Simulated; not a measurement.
The system is Ba2Tl5V3O12.

```
CELL_PARAMETERS angstrom
6.54548 0.00000 0.00000
0.00000 6.54548 0.00000
0.00000 0.00000 13.57484
ATOMIC_POSITIONS crystal
Ba 0.50000 0.00000 0.56322
Ba 0.00000 0.50000 0.43678
V 0.00000 0.00000 0.50000
V 0.00000 0.00000 0.00000
V 0.50000 0.50000 0.50000
Tl 0.50000 0.00000 0.02980
Tl 0.00000 0.50000 0.68840
Tl 0.00000 0.50000 0.97020
Tl 0.50000 0.00000 0.31160
Tl 0.50000 0.50000 0.00000
O 0.81622 0.88853 0.42632
O 0.88853 0.18378 0.57368
O 0.11147 0.81622 0.57368
O 0.18378 0.11147 0.42632
O 0.82276 0.85849 0.93300
O 0.85849 0.17724 0.06700
O 0.14151 0.82276 0.06700
O 0.17724 0.14151 0.93300
O 0.68323 0.61113 0.57410
O 0.61113 0.31677 0.42590
O 0.38887 0.68323 0.42590
O 0.31677 0.38887 0.57410
```

The cell was built by a generator and needn't be a form met in nature.

| Item | Value |
| --- | --- |
| Program | unnamed code |
| Task | relaxation of cell and atoms |
| Functional | PBEsol |
| Dispersion | D3(BJ) |
| Potentials or basis | built-in PAW |
| Cutoff | 420 eV (not typed: the program's choice for these potentials) |
| k mesh | 3 × 3 × 2 |
| Occupations | fermi-dirac, width 0.05 eV |
| Spin | collinear spin, ferromagnetic start |
| Starting moments | [0.0, 0.0, 2.0, 2.0, 2.0, 0.0, 0.0, 0.0, 0.0, 0.0, 0.0, 0.0, 0.0, 0.0, 0.0, 0.0, 0.0, 0.0, 0.0, 0.0, 0.0, 0.0] μB |

At the start: volume 26.44 Å³/atom.

Problem. Where does the relaxation end?

Solution. It ends after 18 steps and the volume is 19.25 Å³/atom (-27.2 %); space group P-4 (No. 81, to 0.05 Å); moment 0.00 μB per cell.

The path:
| step | energy change (eV) | largest force (eV/Å) | volume (Å³) |
| --- | --- | --- | --- |
| 1 | 0.0000 | 0.3514 | 581.59 |
| 2 | -0.4446 | 0.3062 | 543.93 |
| 3 | -0.5830 | 0.2419 | 524.49 |
| 4 | -0.7069 | 0.1918 | 499.73 |
| 5 | -0.8519 | 0.1101 | 482.17 |
| 6 | -0.9536 | 0.1277 | 468.69 |
| 7 | -1.0475 | 0.1219 | 455.89 |
| 8 | -1.1405 | 0.1123 | 442.82 |
| 9 | -1.1807 | 0.1146 | 436.48 |
| 10 | -1.2079 | 0.0206 | 430.88 |
| 11 | -1.2079 | 0.0060 | 431.06 |
| 12 | -1.1347 | 0.0066 | 431.06 |
| 13 | -1.1586 | 0.0208 | 423.60 |
| 14 | -1.1578 | 0.0216 | 424.23 |
| 15 | -1.1577 | 0.0008 | 424.34 |
| 16 | -1.1435 | 0.0010 | 424.34 |
| 17 | -1.1458 | 0.0015 | 423.49 |
| 18 | -1.1435 | 0.0014 | 423.49 |

Final structure:
```yaml
crystal:
  lattice:
    - [6.39982, 0.00000, 0.00000]
    - [0.00000, 6.39982, 0.00000]
    - [0.00000, 0.00000, 10.33960]
  atoms:
    - { symbol: Ba, position: [0.50000, 0.00000, 0.58365] }
    - { symbol: Ba, position: [0.00000, 0.50000, 0.41635] }
    - { symbol: V, position: [0.00000, 0.00000, 0.50000] }
    - { symbol: V, position: [0.00000, 0.00000, 0.00000] }
    - { symbol: V, position: [0.50000, 0.50000, 0.50000] }
    - { symbol: Tl, position: [0.50000, 0.00000, 0.95422] }
    - { symbol: Tl, position: [0.00000, 0.50000, 0.73649] }
    - { symbol: Tl, position: [0.00000, 0.50000, 0.04578] }
    - { symbol: Tl, position: [0.50000, 0.00000, 0.26351] }
    - { symbol: Tl, position: [0.50000, 0.50000, 0.00000] }
    - { symbol: O, position: [0.81425, 0.88385, 0.40494] }
    - { symbol: O, position: [0.88385, 0.18575, 0.59506] }
    - { symbol: O, position: [0.11615, 0.81425, 0.59506] }
    - { symbol: O, position: [0.18575, 0.11615, 0.40494] }
    - { symbol: O, position: [0.85217, 0.82225, 0.91446] }
    - { symbol: O, position: [0.82225, 0.14783, 0.08554] }
    - { symbol: O, position: [0.17775, 0.85217, 0.08554] }
    - { symbol: O, position: [0.14783, 0.17775, 0.91446] }
    - { symbol: O, position: [0.68491, 0.61320, 0.59691] }
    - { symbol: O, position: [0.61320, 0.31509, 0.40309] }
    - { symbol: O, position: [0.38680, 0.68491, 0.40309] }
    - { symbol: O, position: [0.31509, 0.38680, 0.59691] }
```

Caveat: the volume moved by over 15 %; the plane-wave basis is chosen anew once the cell has moved, so the energies of steps on either side of that aren't comparable; the pressure holds a Pulay correction of +0.4 GPa for the finite cutoff; the PAW data sets come from PBE, with cores solved anew for the run's functional, which leaves a small shift of forces and pressure; the starting moments weren't kept.

Time and hardware: the PBEsol+D3(BJ) cell relaxation behind this (22 atoms in its input) needed 6.6 min (wall time) on 8 threads of Arm Neoverse V1, with a peak memory of 3.1 GiB. The command was `dft run input.yaml --threads 8 --pin off --max-ram 20480MiB --backend cpu --events-out ev --progress --plain --runs-dir out`. The host was shared, and the program was a development build.
